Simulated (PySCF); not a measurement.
# C4H9BFLi, a cluster of ions: NMR shifts, part 2 of 2

PySCF 2.14.0. Atoms count from 0, parts from 1. Earlier steps stand in the parts before.

## (6) NMR shieldings: 850 fs

What the job is given:

```
{"job": {"kind": "nmr", "xc": "PBE0", "basis": "pcSseg-1", "pop": false}, "charge": 0, "multiplicity": 1, "parts": [{"atoms": "0-14", "charge": -1, "multiplicity": 1}, {"atoms": "15-15", "charge": 1, "multiplicity": 1}]}
B      1.303125    -0.042987    -0.790060
C      0.319475    -0.727625     0.304421
C      0.092420     0.148639     1.579538
C     -1.210244     0.548927     0.975289
F     -2.387038     0.601149     1.745428
C     -1.149385    -0.592798    -0.015804
H      2.434924     0.150783    -0.182579
H      1.312765    -0.683145    -1.781644
H      0.967210     1.173930    -1.111565
H      0.641749    -1.752747     0.533108
H      0.794986     0.965141     1.757622
H      0.008472    -0.473440     2.457700
H     -1.189230     1.572892     0.554267
H     -1.750617    -1.466907     0.294336
H     -1.366139    -0.440085    -1.063875
Li     1.991584     1.780323    -0.090840
```

With the program's defaults for keys left out, this is: GIAO PBE0/pcSseg-1 NMR shielding, non-relativistic, gas phase.

The log of the run:

```text
coarse grid: 13176 points
cycle   1  E = -289.5090795642  dE =  7.315e-01  |g| = 6.114e-01  |ddm| = 3.379e+00
cycle   2  E = -289.4777543646  dE =  3.133e-02  |g| = 7.702e-01  |ddm| = 1.288e+00
cycle   3  E = -289.6014779343  dE = -1.237e-01  |g| = 6.658e-02  |ddm| = 6.779e-01
cycle   4  E = -289.6022513886  dE = -7.735e-04  |g| = 3.008e-02  |ddm| = 6.712e-02
cycle   5  E = -289.6024506720  dE = -1.993e-04  |g| = 7.548e-03  |ddm| = 3.179e-02
cycle   6  E = -289.6024618794  dE = -1.121e-05  |g| = 2.498e-03  |ddm| = 8.534e-03
cycle   7  E = -289.6024632695  dE = -1.390e-06  |g| = 3.071e-04  |ddm| = 2.158e-03
final grid: 126840 points
cycle   8  E = -289.6470651839  dE = -7.680e-05  |g| = 9.305e-03  |ddm| = 4.385e-02
cycle   9  E = -289.6470477339  dE =  1.745e-05  |g| = 1.318e-02  |ddm| = 2.040e-02
cycle  10  E = -289.6470878481  dE = -4.011e-05  |g| = 1.296e-03  |ddm| = 1.131e-02
cycle  11  E = -289.6470881448  dE = -2.967e-07  |g| = 3.283e-04  |ddm| = 1.354e-03
cycle  12  E = -289.6470881611  dE = -1.628e-08  |g| = 7.405e-05  |ddm| = 2.936e-04
cycle  13  E = -289.6470881623  dE = -1.216e-09  |g| = 2.223e-05  |ddm| = 9.260e-05
cycle  14  E = -289.6470881624  dE = -1.118e-10  |g| = 5.465e-06  |ddm| = 2.234e-05
converged SCF energy = -289.6470881624

GIAO shielding tensors (ppm)
atom      isotropic    diamagn.    paramagn.     s11        s22        s33       span
  0 B      114.457     186.649     -72.192    102.982    113.072    127.318     24.336
  1 C      174.367     246.736     -72.368    163.680    177.685    181.736     18.056
  2 C      142.947     253.283    -110.336    114.489    146.602    167.750     53.261
  3 C       93.176     246.076    -152.900     51.440     76.166    151.922    100.482
  4 F      348.110     469.020    -120.909    286.717    371.412    386.202     99.485
  5 C      152.761     249.063     -96.302    142.276    143.417    172.590     30.314
  6 H       30.541      29.712       0.829     26.639     30.533     34.452      7.814
  7 H       29.200      28.774       0.426     26.847     27.680     33.072      6.226
  8 H       31.147      31.759      -0.612     28.534     31.475     33.432      4.898
  9 H       29.872      31.141      -1.268     26.123     27.650     35.844      9.721
 10 H       31.108      32.532      -1.424     28.166     29.108     36.052      7.886
 11 H       28.712      30.170      -1.458     26.313     27.173     32.651      6.338
 12 H       26.098      30.228      -4.130     21.023     27.372     29.900      8.877
 13 H       28.982      29.672      -0.690     26.444     26.874     33.629      7.185
 14 H       29.637      30.587      -0.950     25.885     28.347     34.678      8.793
 15 Li      88.738     101.507     -12.769     81.462     88.168     96.583     15.121
```

Wall time 15 s (1 thread of Arm Neoverse V2, shared host); peak memory 0.81 GiB.

In short: δ C3 93.7, C2 44.0, C5 34.2, C1 12.6, H12 5.62, H11 3.00 ppm.

## (7) Nuclear shieldings: 1000 fs

What the job is given:

```
{"job": {"kind": "nmr", "xc": "PBE0", "basis": "pcSseg-1", "pop": false}, "charge": 0, "multiplicity": 1, "parts": [{"atoms": "0-14", "charge": -1, "multiplicity": 1}, {"atoms": "15-15", "charge": 1, "multiplicity": 1}]}
B      1.300177    -0.218844    -0.671705
C      0.298828    -0.858321     0.488482
C      0.114186     0.059598     1.685555
C     -1.246292     0.472288     1.105716
F     -2.360471     0.450720     1.931461
C     -1.192021    -0.706841     0.143730
H      2.332635     0.156845    -0.003055
H      1.736017    -0.890880    -1.520222
H      0.778756     0.893954    -1.083950
H      0.594003    -1.852888     0.747791
H      0.856050     0.871707     1.788574
H     -0.039262    -0.383741     2.707337
H     -1.281274     1.480924     0.624531
H     -1.788739    -1.515516     0.531673
H     -1.410707    -0.480972    -0.882463
Li     1.572223     1.634270     0.056993
```

Method: GIAO PBE0/pcSseg-1 NMR shielding, non-relativistic, gas phase.

The log of the run:

```text
coarse grid: 13176 points
cycle   1  E = -289.5096544665  dE =  7.392e-01  |g| = 6.046e-01  |ddm| = 3.377e+00
cycle   2  E = -289.4780781034  dE =  3.158e-02  |g| = 7.578e-01  |ddm| = 1.261e+00
cycle   3  E = -289.6000791547  dE = -1.220e-01  |g| = 6.389e-02  |ddm| = 6.632e-01
cycle   4  E = -289.6007805909  dE = -7.014e-04  |g| = 2.871e-02  |ddm| = 6.471e-02
cycle   5  E = -289.6009693569  dE = -1.888e-04  |g| = 6.926e-03  |ddm| = 2.984e-02
cycle   6  E = -289.6009785430  dE = -9.186e-06  |g| = 2.531e-03  |ddm| = 7.930e-03
final grid: 126840 points
cycle   7  E = -289.6470692124  dE = -8.854e-05  |g| = 1.121e-02  |ddm| = 4.953e-02
cycle   8  E = -289.6470408494  dE =  2.836e-05  |g| = 1.635e-02  |ddm| = 2.347e-02
cycle   9  E = -289.6470992088  dE = -5.836e-05  |g| = 1.064e-03  |ddm| = 1.353e-02
cycle  10  E = -289.6470994128  dE = -2.040e-07  |g| = 3.668e-04  |ddm| = 1.313e-03
cycle  11  E = -289.6470994364  dE = -2.354e-08  |g| = 7.347e-05  |ddm| = 3.202e-04
cycle  12  E = -289.6470994376  dE = -1.232e-09  |g| = 1.954e-05  |ddm| = 9.337e-05
cycle  13  E = -289.6470994377  dE = -9.311e-11  |g| = 4.878e-06  |ddm| = 2.157e-05
converged SCF energy = -289.6470994377

GIAO shielding tensors (ppm)
atom      isotropic    diamagn.    paramagn.     s11        s22        s33       span
  0 B      114.231     185.352     -71.120    104.967    118.276    119.450     14.483
  1 C      177.762     246.243     -68.481    164.258    178.105    190.924     26.666
  2 C      134.878     253.478    -118.600    108.970    136.234    159.429     50.459
  3 C       92.705     248.368    -155.663     53.613     78.435    146.066     92.454
  4 F      349.506     468.889    -119.383    304.372    364.390    379.756     75.383
  5 C      151.818     248.345     -96.527    140.288    143.588    171.577     31.289
  6 H       30.776      29.819       0.957     27.637     30.289     34.403      6.766
  7 H       29.293      28.979       0.315     27.577     27.930     32.372      4.795
  8 H       31.130      31.074       0.056     27.933     30.982     34.476      6.543
  9 H       30.384      31.324      -0.940     26.403     28.094     36.655     10.253
 10 H       30.808      32.318      -1.509     27.831     29.352     35.241      7.410
 11 H       27.783      28.814      -1.031     25.332     26.273     31.743      6.411
 12 H       26.016      30.139      -4.123     21.148     27.384     29.517      8.370
 13 H       29.509      30.115      -0.606     27.076     27.584     33.867      6.791
 14 H       29.741      30.342      -0.601     26.207     28.266     34.750      8.543
 15 Li      88.629     101.948     -13.319     81.316     87.926     96.646     15.330
```

Run time: 15 s. Hardware: 1 thread of Arm Neoverse V2, shared host; peak memory 0.81 GiB.

In short: δ C3 94.2, C2 52.0, C5 35.1, C1 9.2, H12 5.70, H11 3.93 ppm.

## (8) Run by run: NMR shifts

Shifts (ppm) of some atoms, chosen among heavy atoms and hydrogens apart, with basis size and wall time:

| frame | C3 | C2 | C1 | H13 | H9 | B0 | F4 | functions | time |
| --- | --- | --- | --- | --- | --- | --- | --- | --- | --- |
| 250 fs | 87.7 | 44.8 | 11.3 | 2.06 | 1.33 | -16.3 | -184.8 | 159 | 25 s |
| 400 fs | 86.6 | 44.1 | 6.9 | 2.71 | 1.61 | -15.2 | -196.7 | 159 | 14 s |
| 550 fs | 88.8 | 43.8 | 13.8 | 2.85 | 2.09 | -15.6 | -181.1 | 159 | 15 s |
| 700 fs | 93.9 | 46.9 | 13.6 | 3.51 | 2.55 | -20.8 | -181.3 | 159 | 15 s |
| 850 fs | 93.7 | 44.0 | 12.6 | 2.73 | 1.84 | -14.4 | -177.2 | 159 | 15 s |
| 1000 fs | 94.2 | 52.0 | 9.2 | 2.21 | 1.33 | -14.2 | -178.6 | 159 | 15 s |

## (9) What came out

This closing draws on all 2 parts.

| quantity | value |
| --- | --- |
| 13C shifts against TMS (PBE0/pcSseg-1, 250 fs) | 87.7, 44.8, 35.1, 11.3 ppm |
| 1H shifts against TMS (PBE0/pcSseg-1, 250 fs) | 5.28, 3.25, 2.42, 2.06, 1.99, 1.33, 1.22, 0.65, 0.24 ppm |
| 11B shifts against BF3·OEt2 (PBE0/pcSseg-1, 250 fs) | -16.3 ppm |
| 19F shifts against CFCl3 (PBE0/pcSseg-1, 250 fs) | -184.8 ppm |
| shieldings of Li (PBE0/pcSseg-1, 250 fs) | Li15 88.8 ppm |
| range of the shift of F4 | -196.7 to -177.2 ppm |

Shifts at one fixed geometry are not the observed spectrum, which averages over the motion. In the first frame run (250 fs): Shielding is most anisotropic at C3 (span 90 ppm, paramagnetic term -147 ppm). Among the atoms with a shift in every run: In ppm, F4 moves most: its shift spreads over 19.5 ppm, from -196.7 (400 fs) to -177.2 (850 fs).
